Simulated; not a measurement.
# YTiTe3: one candidate of a structure search

The task: take a trial cell of YTiTe3 to zero force and stress.

Method: DFT PBE, scalar-relativistic, plane waves, PAW.

1 further run of the same task is left out (it didn't finish).

### 1 Starting point

The structure is hexagonal, space group P6/mmm (No. 191). Conventional cell: a = 6.101 Å, b = 6.101 Å, c = 5.344 Å, α = 90.00°, β = 90.00°, γ = 120.00°. Y (site symmetry 6/mmm) has 2 Ti at 2.67 Å as nearest neighbours. Around Ti (site symmetry 6/mmm) lie 2 Y at 2.67 Å and 6 Te at 3.05 Å. Te (site symmetry mmm) is surrounded by 4 Te at 3.05 Å and 2 Ti at 3.05 Å.

Structure file:

```cif
data_structure
_symmetry_space_group_name_H-M 'P 1'
_symmetry_Int_Tables_number 1
_cell_length_a 6.1012
_cell_length_b 6.1012
_cell_length_c 5.3443
_cell_angle_alpha 90.000
_cell_angle_beta 90.000
_cell_angle_gamma 120.000
_cell_volume 172.28
loop_
_atom_site_label
_atom_site_type_symbol
_atom_site_fract_x
_atom_site_fract_y
_atom_site_fract_z
_atom_site_occupancy
Y1 Y 0.00000 0.00000 0.50000 1
Ti1 Ti 0.00000 0.00000 0.00000 1
Te1 Te 0.50000 0.00000 0.00000 1
Te2 Te 0.00000 0.50000 0.00000 1
Te3 Te 0.50000 0.50000 0.00000 1
```

The cell is invented: random cell by space group and Wyckoff sites (P6/mmm, No. 191). Its size is a rough estimate.

### 2 The guess as it stands, on a coarse mesh

The input, input.yaml:

```yaml
crystal:
  lattice:
    - [6.10115493, 0.0, 0.0]
    - [-3.05057747, 5.28375516, 0.0]
    - [0.0, 0.0, 5.34427172]
  atoms:
    - { symbol: "Y", position: [0.0, 0.0, 0.5] }
    - { symbol: Ti, position: [0.0, 0.0, 0.0] }
    - { symbol: Te, position: [0.5, 0.0, 0.0] }
    - { symbol: Te, position: [0.0, 0.5, 0.0] }
    - { symbol: Te, position: [0.5, 0.5, 0.0] }
basis:
  ecutwfc: 420
kpoints:
  mp_grid: { grid: [3, 3, 4] }
hamiltonian:
  xc: pbe
scf:
  occupations: { method: gaussian, width: 0.1 }
  lower_state_search: "off"
output:
  forces: true
  stress: true
  eigenvalues: true
```

On the command line:

```bash
$ dft run input.yaml --threads 1 --pin off --max-ram 2048MiB --backend cpu --events-out ev --progress --plain --runs-dir out
```

What it wrote, cut to the lines that bear on the results:

```text
[...]
SCF converged after 9 iterations
Free energy (F): -27286.106854 eV
[...]
E sigma→0 (E₀):  -27286.073655 eV
Entropy (-TS):   -0.066399 eV (-13.280 meV/atom)
Fermi energy:    8.421311 eV
[...]
--- Forces (eV/Å), atoms counted from 1 ---
  atom   1  Y      0.00000000     0.00000000     0.00000000
  atom   2  Ti    -0.00000000     0.00000000     0.00000000
  atom   3  Te     0.00000000     0.00000000     0.00000000
  atom   4  Te     0.00000000     0.00000000     0.00000000
  atom   5  Te     0.00000000     0.00000000     0.00000000
[...]
--- Stress (GPa, compression-positive) ---
        3.821376       0.000000      -0.000000
        0.000000       3.821376       0.000000
       -0.000000       0.000000      -1.823727
  P = ⅓ Tr σ = 1.9397 GPa (19.397 kbar)
--- Band table (eV; the first three rows and the last of 9) ---
[...]
```

It took 3.7 s on 1 thread of Arm Neoverse V2, shared host; peak memory 0.44 GiB.

From the probe: pressure 1.9 GPa, largest force 0.00 eV/Å, gap on this mesh none (metal). A cheap, loose relaxation comes first.

### 3 Coarse relaxation

input.yaml: that of step 2 with these lines changed.

```diff
@@ -24 +24,6 @@
   eigenvalues: true
+relax:
+  adjacent_minimum: "off"
+  f_tol: 0.04
+  max_steps: 70
+  cell: { stress_tol: 0.4 }
```

On the command line:

```bash
$ dft run input.yaml --threads 1 --pin off --max-ram 2048MiB --backend cpu --events-out ev --progress --plain --runs-dir out
```

What it wrote:

```text
Warning: RAYON_NUM_THREADS=1 ignored (pool sized by the plan → 1); use --threads N
Engine: dft, aarch64-unknown-linux-gnu
Pseudopotentials: kind: paw
Pseudopotential: Y, paw, valence charge 11, recommended cutoff 420 eV (normal), Y.paw
Pseudopotential: Ti, paw, valence charge 12, recommended cutoff 420 eV (normal), Ti.paw
Pseudopotential: Te, paw, valence charge 16, recommended cutoff 420 eV (normal), Te.paw
Functional definition: PBE
  parameter kappa = 0.804
  parameter beta = 0.06672455060314922
  exchange = pbe_x(kappa = kappa, mu = beta*pi^2/3)
  correlation = pbe_c(beta = beta)
Crystal: 5 atoms, lattice volume = 172.283 Å³
Basis set: ecut = 420 eV, 3359 PW (Γ), exchange–correlation on 90×90×72 points (8 copies of the dense FFT grid, shifted against one another)
Bands: 43, of which v1, the nominal top of the filled ones, is band 36 counted from 1 (35 counted from 0)
Symmetry: 24 space group operations
Space group: P6/mmm (ITA 191), of the structure as read, at distance tolerance 5.6e-5 Å
k-points: 9 of 36
Non-local potential: Y, projectors of the file, l = 0: 3, l = 1: 2, l = 2: 2, l = 3: 1
Non-local potential: Ti, projectors of the file, l = 0: 3, l = 1: 2, l = 2: 3, l = 3: 1
Non-local potential: Te, projectors of the file, l = 0: 2, l = 1: 2, l = 2: 2, l = 3: 2
PAW form: soft (Blöchl's): semilocal exchange-correlation on the pseudo side does not see the compensation charge
PAW one-centre angular grid: Y, 590 points (default); XC on 64 Gauss nodes
PAW one-centre angular grid: Ti, 590 points (default); XC on 64 Gauss nodes
PAW one-centre angular grid: Te, 590 points (default); XC on 64 Gauss nodes
Initial density: superposition of atomic densities (neutral atoms: chi_scale 0, normalization atom), corrected by the library's trained network
Initial wavefunctions: pseudopotential atomic-orbital guess
Functional: x = pbe(κ = 0.804, μ = 0.2195149727645171), c = pbe(β = 0.06672455060314922)
SCF iter   1: F=—  HF=-27286.144343 eV  |F-HF|=—  |Δ(HF+E_count)|=         —  Δρ=8.26e-3  dr2=4.40e-1  ethr=1.77e-3  ⟨swp⟩=7.0  Hψ=1646  notcnv=0
preconditioner: auto → LDOS  [metal: Δε(μ)=0.023 eV  Ē_g=6.089 eV  σ=0.100 eV  W_gap=0.13  n_scr=28 (ndim 8)  ℏωp=14.1 eV  f_vac=0.140  D(μ)=13.01/eV (n_scr^D=138)  β→1.0]
SCF iter   2: F=—  HF=-27286.113841 eV  |F-HF|=—  |Δ(HF+E_count)|=   3.05e-2  Δρ=3.44e-3  dr2=3.15e-2  ethr=6.20e-4  ⟨swp⟩=2.0  Hψ=496  notcnv=0  defer=4
SCF iter   3: F=—  HF=-27286.109710 eV  |F-HF|=—  |Δ(HF+E_count)|=   4.13e-3  Δρ=2.85e-3  dr2=4.51e-2  ethr=4.44e-5  ⟨swp⟩=2.0  Hψ=480  notcnv=0  defer=4
SCF iter   4: F=—  HF=-27286.106911 eV  |F-HF|=—  |Δ(HF+E_count)|=   2.80e-3  Δρ=4.15e-4  dr2=6.42e-4  ethr=4.44e-5  ⟨swp⟩=1.7  Hψ=386  notcnv=0  defer=4
SCF iter   5: F=—  HF=-27286.106828 eV  |F-HF|=—  |Δ(HF+E_count)|=   8.31e-5  Δρ=3.18e-4  dr2=4.88e-4  ethr=9.05e-7  ⟨swp⟩=2.0  Hψ=488  notcnv=0  defer=4
SCF iter   6: F=—  HF=-27286.106800 eV  |F-HF|=—  |Δ(HF+E_count)|=   2.83e-5  Δρ=5.90e-5  dr2=7.91e-6  ethr=6.87e-7  ⟨swp⟩=2.0  Hψ=391  notcnv=0  defer=4
SCF iter   7: F=—  HF=-27286.106854 eV  |F-HF|=—  |Δ(HF+E_count)|=   5.44e-5  Δρ=1.57e-5  dr2=1.03e-6  ethr=1.11e-8  ⟨swp⟩=2.0  Hψ=704  notcnv=0  defer=7
SCF iter   8: F=—  HF=-27286.106854 eV  |F-HF|=—  |Δ(HF+E_count)|=   9.31e-8  Δρ=8.32e-6  dr2=1.88e-7  ethr=1.45e-9  ⟨swp⟩=2.0  Hψ=542  notcnv=0  defer=7
SCF iter   9: F=-27286.106854 eV  HF=-27286.106854 eV  |F-HF|=8.94e-9  |Δ(HF+E_count)|=   1.73e-9  Δρ=2.21e-6  dr2=1.33e-8  ethr=1.41e-10  ⟨swp⟩=9.4  Hψ=1505  notcnv=0
SCF 1 converged in 9 iterations: F = -27286.106854 eV  dr2 = 1.33e-8
relax step   1: F+E_penalty+E_count = -27286.10685429 eV  Δ(F+E_penalty+E_count) = +0.000e0 eV  max|allowed force component| = 3.702e-29 eV/Å  Δτ_max = 0.0000 Å  P = +1.940 GPa  Ω = 172.283 Å³  (9 SCF iters, dr2 threshold 1.00e-7 eV, accepted)
Crystal: 5 atoms, lattice volume = 182.316 Å³
Basis set: ecut = 420 eV, 3569 PW (Γ), exchange–correlation on 90×90×72 points (8 copies of the dense FFT grid, shifted against one another)
Initial density: handed on by an earlier stage of this run
Initial wavefunctions: those handed on with the density
iter 1 solved again at ethr=1.55e-3 eV; its pass at ethr=3.10e-3 eV (dr2=1.10e0 eV) is discarded
SCF iter   1: F=—  HF=-27286.326788 eV  |F-HF|=—  |Δ(HF+E_count)|=         —  Δρ=1.31e-2  dr2=1.10e0  ethr=1.55e-3  ⟨swp⟩=1.0  Hψ=2140  notcnv=0
preconditioner: auto → LDOS  [metal: Δε(μ)=0.042 eV  Ē_g=5.815 eV  σ=0.100 eV  W_gap=0.23  n_scr=44 (ndim 8)  ℏωp=13.8 eV  f_vac=0.158  D(μ)=11.49/eV (n_scr^D=130)  β→1.0]
SCF iter   2: F=—  HF=-27286.241998 eV  |F-HF|=—  |Δ(HF+E_count)|=   8.48e-2  Δρ=5.81e-3  dr2=1.04e-1  ethr=1.55e-3  ⟨swp⟩=2.7  Hψ=479  notcnv=0
SCF iter   3: F=—  HF=-27286.226397 eV  |F-HF|=—  |Δ(HF+E_count)|=   1.56e-2  Δρ=4.91e-3  dr2=1.14e-1  ethr=1.46e-4  ⟨swp⟩=2.2  Hψ=591  notcnv=0
SCF iter   4: F=—  HF=-27286.220529 eV  |F-HF|=—  |Δ(HF+E_count)|=   5.87e-3  Δρ=1.28e-3  dr2=1.10e-2  ethr=1.46e-4  ⟨swp⟩=1.8  Hψ=442  notcnv=0
SCF iter   5: F=—  HF=-27286.219505 eV  |F-HF|=—  |Δ(HF+E_count)|=   1.02e-3  Δρ=4.91e-4  dr2=7.29e-4  ethr=1.54e-5  ⟨swp⟩=1.0  Hψ=393  notcnv=0
SCF iter   6: F=—  HF=-27286.219455 eV  |F-HF|=—  |Δ(HF+E_count)|=   5.03e-5  Δρ=3.59e-4  dr2=4.36e-4  ethr=1.03e-6  ⟨swp⟩=2.0  Hψ=430  notcnv=0
SCF iter   7: F=—  HF=-27286.219459 eV  |F-HF|=—  |Δ(HF+E_count)|=   4.41e-6  Δρ=9.32e-5  dr2=3.24e-5  ethr=6.13e-7  ⟨swp⟩=2.0  Hψ=402  notcnv=0
SCF iter   8: F=—  HF=-27286.219457 eV  |F-HF|=—  |Δ(HF+E_count)|=   1.68e-6  Δρ=4.48e-5  dr2=8.33e-6  ethr=4.57e-8  ⟨swp⟩=2.0  Hψ=451  notcnv=0
SCF iter   9: F=—  HF=-27286.219456 eV  |F-HF|=—  |Δ(HF+E_count)|=   1.27e-6  Δρ=1.41e-5  dr2=6.00e-7  ethr=1.17e-8  ⟨swp⟩=2.7  Hψ=601  notcnv=0
SCF iter  10: F=-27286.219456 eV  HF=-27286.219456 eV  |F-HF|=4.51e-10  |Δ(HF+E_count)|=   2.21e-8  Δρ=3.72e-6  dr2=2.62e-8  ethr=7.04e-10  ⟨swp⟩=9.4  Hψ=1558  notcnv=0
SCF 2 converged in 10 iterations: F = -27286.219456 eV  dr2 = 2.62e-8
relax step   2: F+E_penalty+E_count = -27286.21945622 eV  Δ(F+E_penalty+E_count) = -1.126e-1 eV  max|allowed force component| = 6.521e-30 eV/Å  Δτ_max = 0.0000 Å  P = -1.121 GPa  Ω = 182.316 Å³  energy of the carried Pulay correction = -1.104e-3 eV  (10 SCF iters, dr2 threshold 5.00e-7 eV, accepted)
Crystal: 5 atoms, lattice volume = 177.775 Å³
Basis set: ecut = 420 eV, 3485 PW (Γ), exchange–correlation on 90×90×72 points (8 copies of the dense FFT grid, shifted against one another)
iter 1 solved again at ethr=7.20e-4 eV; its pass at ethr=3.10e-3 eV (dr2=5.11e-1 eV) is discarded
SCF iter   1: F=—  HF=-27286.277355 eV  |F-HF|=—  |Δ(HF+E_count)|=         —  Δρ=9.25e-3  dr2=5.10e-1  ethr=7.20e-4  ⟨swp⟩=1.0  Hψ=1923  notcnv=0
preconditioner: auto → LDOS  [metal: Δε(μ)=0.023 eV  Ē_g=5.716 eV  σ=0.100 eV  W_gap=0.13  n_scr=44 (ndim 8)  ℏωp=13.9 eV  f_vac=0.140  D(μ)=12.27/eV (n_scr^D=136)  β→1.0]
SCF iter   2: F=—  HF=-27286.250463 eV  |F-HF|=—  |Δ(HF+E_count)|=   2.69e-2  Δρ=3.46e-3  dr2=5.16e-2  ethr=7.19e-4  ⟨swp⟩=2.0  Hψ=412  notcnv=0
SCF iter   3: F=—  HF=-27286.246487 eV  |F-HF|=—  |Δ(HF+E_count)|=   3.98e-3  Δρ=2.87e-3  dr2=4.11e-2  ethr=7.26e-5  ⟨swp⟩=1.1  Hψ=388  notcnv=0
SCF iter   4: F=—  HF=-27286.244183 eV  |F-HF|=—  |Δ(HF+E_count)|=   2.30e-3  Δρ=2.23e-4  dr2=1.64e-4  ethr=5.79e-5  ⟨swp⟩=1.4  Hψ=393  notcnv=0
SCF iter   5: F=—  HF=-27286.244255 eV  |F-HF|=—  |Δ(HF+E_count)|=   7.22e-5  Δρ=2.15e-4  dr2=1.50e-4  ethr=2.30e-7  ⟨swp⟩=2.0  Hψ=572  notcnv=0
SCF iter   6: F=—  HF=-27286.244244 eV  |F-HF|=—  |Δ(HF+E_count)|=   1.05e-5  Δρ=8.28e-5  dr2=2.10e-5  ethr=2.11e-7  ⟨swp⟩=2.0  Hψ=406  notcnv=0
SCF iter   7: F=—  HF=-27286.244243 eV  |F-HF|=—  |Δ(HF+E_count)|=   1.02e-6  Δρ=2.60e-5  dr2=2.47e-6  ethr=2.96e-8  ⟨swp⟩=1.8  Hψ=412  notcnv=0
SCF iter   8: F=-27286.244243 eV  HF=-27286.244243 eV  |F-HF|=2.86e-7  |Δ(HF+E_count)|=   1.39e-7  Δρ=1.02e-5  dr2=3.26e-7  ethr=7.04e-10  ⟨swp⟩=7.1  Hψ=1516  notcnv=0
SCF 3 converged in 8 iterations: F = -27286.244243 eV  dr2 = 3.26e-7
relax step   3: F+E_penalty+E_count = -27286.24424282 eV  Δ(F+E_penalty+E_count) = -2.479e-2 eV  max|allowed force component| = 2.140e-29 eV/Å  Δτ_max = 0.0000 Å  P = -0.156 GPa  Ω = 177.775 Å³  energy of the carried Pulay correction = -6.353e-4 eV  (8 SCF iters, dr2 threshold 5.00e-7 eV, accepted)
Initial wavefunctions: pseudopotential atomic-orbital guess (no wavefunctions were taken with the density)
iter 1 solved again at ethr=1.10e-6 eV; its pass at ethr=3.10e-3 eV (dr2=7.79e-4 eV) is discarded
SCF iter   1: F=—  HF=-27286.241893 eV  |F-HF|=—  |Δ(HF+E_count)|=         —  Δρ=2.53e-4  dr2=4.34e-6  ethr=1.10e-6  ⟨swp⟩=3.1  Hψ=2522  notcnv=0
preconditioner: auto → LDOS  [metal: Δε(μ)=0.013 eV  Ē_g=5.853 eV  σ=0.100 eV  W_gap=0.07  n_scr=44 (ndim 8)  ℏωp=13.9 eV  f_vac=0.145  D(μ)=12.73/eV (n_scr^D=136)  β→1.0]
SCF iter   2: F=—  HF=-27286.244833 eV  |F-HF|=—  |Δ(HF+E_count)|=   2.94e-3  Δρ=9.79e-6  dr2=2.66e-7  ethr=6.12e-9  ⟨swp⟩=4.0  Hψ=799  notcnv=0
SCF iter   3: F=—  HF=-27286.244833 eV  |F-HF|=—  |Δ(HF+E_count)|=   3.43e-7  Δρ=4.85e-6  dr2=1.01e-7  ethr=3.75e-10  ⟨swp⟩=2.0  Hψ=691  notcnv=0
SCF iter   4: F=—  HF=-27286.244833 eV  |F-HF|=—  |Δ(HF+E_count)|=   1.19e-7  Δρ=2.47e-6  dr2=2.22e-8  ethr=1.42e-10  ⟨swp⟩=2.1  Hψ=636  notcnv=0
SCF iter   5: F=—  HF=-27286.244833 eV  |F-HF|=—  |Δ(HF+E_count)|=   2.01e-8  Δρ=1.70e-6  dr2=6.74e-9  ethr=3.13e-11  ⟨swp⟩=1.8  Hψ=417  notcnv=0
SCF iter   6: F=-27286.244833 eV  HF=-27286.244833 eV  |F-HF|=2.20e-9  |Δ(HF+E_count)|=   2.30e-8  Δρ=4.79e-7  dr2=5.54e-10  ethr=4.51e-12  ⟨swp⟩=5.6  Hψ=1332  notcnv=0
SCF 4 converged in 6 iterations: F = -27286.244833 eV  dr2 = 5.54e-10
relax step   4: F+E_penalty+E_count = -27286.24483344 eV  Δ(F+E_penalty+E_count) = -5.906e-4 eV  max|allowed force component| = 5.143e-29 eV/Å  Δτ_max = 0.0000 Å  P = -0.159 GPa  Ω = 177.775 Å³  stress off target by 2.05e-1 GPa  SCF on the basis re-selected at this cell (its energy is not comparable with the rows above)  (6 SCF iters)
basis re-selected at this cell: Δ(F+E_penalty+E_count) = -5.906e-4 eV, ΔP = -0.003 GPa vs the last step (what re-selecting the basis moved, of the pressure what is left beyond the Pulay correction that the steps carried, after the strain that the cell walked since its last selection, with what the two solves' SCF thresholds leave and, on support functions, any second-order correction that the steps lacked; it is no measure of the basis error at this ecutwfc). This SCF's stress stands 2.05e-1 GPa from its target on what of the cell is left free (relax.cell.stress_tol is 4.00e-1 GPa) and its largest allowed force component is 5.14e-29 eV/Å (relax.f_tol is 4.00e-2 eV/Å): within both
SCF converged after 6 iterations
Free energy (F): -27286.244833 eV
Harris-Foulkes:  -27286.244833 eV  (|F-HF|=2.20e-9)
Internal energy: -27286.181228 eV  (E = F + TS)
E sigma→0 (E₀):  -27286.213031 eV
Entropy (-TS):   -0.063606 eV (-12.721 meV/atom)
Fermi energy:    7.816253 eV
--- Per-component energies (eV) ---
  E_band       = -1209.401772
  E_kinetic    = 1121.619669
  E_local      = -6931.980753  (includes V_loc(G=0)·N_el)
  E_nonlocal   = -868.450928
  E_hartree    = 3733.635081
  E_xc         = -642.409107
  E_vxc        = -631.679891  (∫ρ·V_xc dr)
  E_paw        = -17861.447479  (= ΣΔE_a)
  E_vpaw       = -1366.179604  (= ΣTr[D̂ρ^β])
  E_aug_tail   = -0.000412  (compensation charges beyond the density's cutoff)
  E_ewald      = -5837.147298
  E_smearing   = -0.063606  (= −TS)
  E_closure    = -0.000000  (closes the sum)
  Σ components = -27286.244833   (vs F -27286.244833, Δ=0.00e0)
--- Forces (eV/Å), atoms counted from 1 ---
  atom   1  Y     -0.00000000     0.00000000     0.00000000
  atom   2  Ti     0.00000000    -0.00000000     0.00000000
  atom   3  Te     0.00000000     0.00000000     0.00000000
  atom   4  Te    -0.00000000    -0.00000000     0.00000000
  atom   5  Te     0.00000000    -0.00000000     0.00000000
  max |Σ_I F_I| component: 7.94e-29 eV/Å
--- Stress (GPa, compression-positive) ---
       -0.204787       0.000000       0.000000
        0.000000      -0.204787      -0.000000
        0.000000      -0.000000      -0.067577
  P = ⅓ Tr σ = -0.1591 GPa (-1.591 kbar)
--- Band table (eV; the first three rows and the last of 9) ---
  k-point 0: bands = ["-49.0943", "-35.5929", "-29.3318", "-29.3235", "-29.3235", "-29.2727", "-29.2727", "-29.2437", "-29.2089", "-29.1866", "-29.1866", "-29.1408", "-29.1405", "-29.1405", "-29.1319", "-29.1153", "-29.1153", "-25.5373", "-25.5373", "-25.2601", "-15.6919", "-15.6919", "-15.3833", "-5.1567", "-2.2661", "-2.2661", "1.8626", "3.1905", "3.1905", "4.5075", "5.7877", "6.6490", "6.6490", "7.1106", "7.1106", "7.7250", "8.3854", "8.3854", "8.7036", "9.1975", "9.6896", "9.6896", "10.6181"]
  k-point 1: bands = ["-49.0941", "-35.5979", "-29.3318", "-29.3235", "-29.3235", "-29.2727", "-29.2727", "-29.2437", "-29.2089", "-29.1866", "-29.1866", "-29.1408", "-29.1405", "-29.1405", "-29.1319", "-29.1153", "-29.1153", "-25.5371", "-25.5371", "-25.2273", "-15.6939", "-15.6939", "-15.4637", "-5.1293", "-2.2461", "-2.2461", "1.8864", "3.1628", "3.1628", "3.8999", "6.6533", "6.6533", "6.7310", "7.0963", "7.0963", "8.1471", "8.4866", "8.4866", "9.2211", "9.3684", "10.0493", "10.0493", "10.3470"]
  k-point 2: bands = ["-49.0940", "-35.6029", "-29.3318", "-29.3235", "-29.3235", "-29.2727", "-29.2727", "-29.2437", "-29.2089", "-29.1866", "-29.1866", "-29.1408", "-29.1405", "-29.1405", "-29.1319", "-29.1152", "-29.1152", "-25.5368", "-25.5368", "-25.1942", "-15.6959", "-15.6959", "-15.5436", "-5.1017", "-2.2258", "-2.2258", "1.9106", "3.1383", "3.1383", "3.4878", "6.3122", "6.3122", "7.8084", "7.8084", "8.1189", "8.5523", "8.5523", "8.9836", "9.2451", "9.2771", "9.5304", "9.5304", "10.2118"]
  k-point 8: bands = ["-49.0939", "-35.6029", "-29.3153", "-29.3076", "-29.3076", "-29.2783", "-29.2778", "-29.2778", "-29.1974", "-29.1974", "-29.1855", "-29.1416", "-29.1365", "-29.1365", "-29.1294", "-29.1294", "-29.1178", "-25.5357", "-25.5357", "-25.1941", "-15.6962", "-15.6962", "-15.5434", "-4.0303", "-4.0303", "-2.4636", "3.7627", "4.0019", "4.0019", "4.6576", "4.6576", "5.7601", "6.7248", "6.7248", "8.4421", "8.4421", "8.5005", "8.6618", "8.6618", "8.8837", "8.9933", "9.5988", "9.5988"]
--- Relaxed structure (3 steps of the walk, 3 accepted, 1 SCFs on fresh bases) ---
  F+E_penalty+E_count = -27286.24483344 eV   max|allowed force component| = 5.143e-29 eV/Å   (the final SCF, on the basis selected at the relaxed cell)
  cell:  # Å, volume = 177.7745 Å³
    - [6.278779600921673, 2.970794096115862e-9, 3.871515444819467e-19]
    - [-3.1393898030336196, 5.437582637676292, -1.935757723996132e-19]
    - [3.391231782541435e-19, -1.2331710891219389e-33, 5.207009706042941]
  atoms:
    - { symbol: Y, position: [-2.7083389842945504e-35, -3.4020020987347465e-35, 0.49999999999999994] }
    - { symbol: Ti, position: [6.377188144304763e-36, -4.6170028501555154e-35, -1.1591269220898192e-69] }
    - { symbol: Te, position: [0.5000000000000001, 1.0970208149780559e-48, -6.018531076210112e-36] }
    - { symbol: Te, position: [-5.551115123125783e-17, 0.5, 3.009265538105056e-36] }
    - { symbol: Te, position: [0.5, 0.5, -9.027796614315168e-36] }
```

Run time: 16 s. Hardware: 1 thread of Arm Neoverse V2, shared host; peak memory 0.46 GiB.

Step by step:

```
step  energy from step 1 (eV/cell)  largest force component (eV/Å)  pressure (GPa)  volume (Å³)
   1                        0.0000                          0.0000            1.94       172.28
   2                       -0.1126                          0.0000           -1.12       182.32
   3                       -0.1374                          0.0000           -0.16       177.77
   4                       -0.1380                          0.0000           -0.16       177.77
```

Step 1 is the start. Step 4 repeats the geometry before it on a plane-wave basis chosen anew for that cell, so its energy need not be comparable with the rows above.

|  | before | after | change |
| --- | --- | --- | --- |
| a (Å) | 6.101 | 6.279 | +2.9 % |
| b (Å) | 6.101 | 6.279 | +2.9 % |
| c (Å) | 5.344 | 5.207 | -2.6 % |
| volume (Å³/atom) | 34.46 | 35.55 | +3.2 % |
| shortest distance (Å) | 2.672 | 2.604 | -2.6 % |
| space group (0.01 Å) | P6/mmm | P6/mmm | same |

The run keeps the 24 symmetry operations of the start, so it could not have lowered the symmetry.

(Part 1 of 2 ends here.)
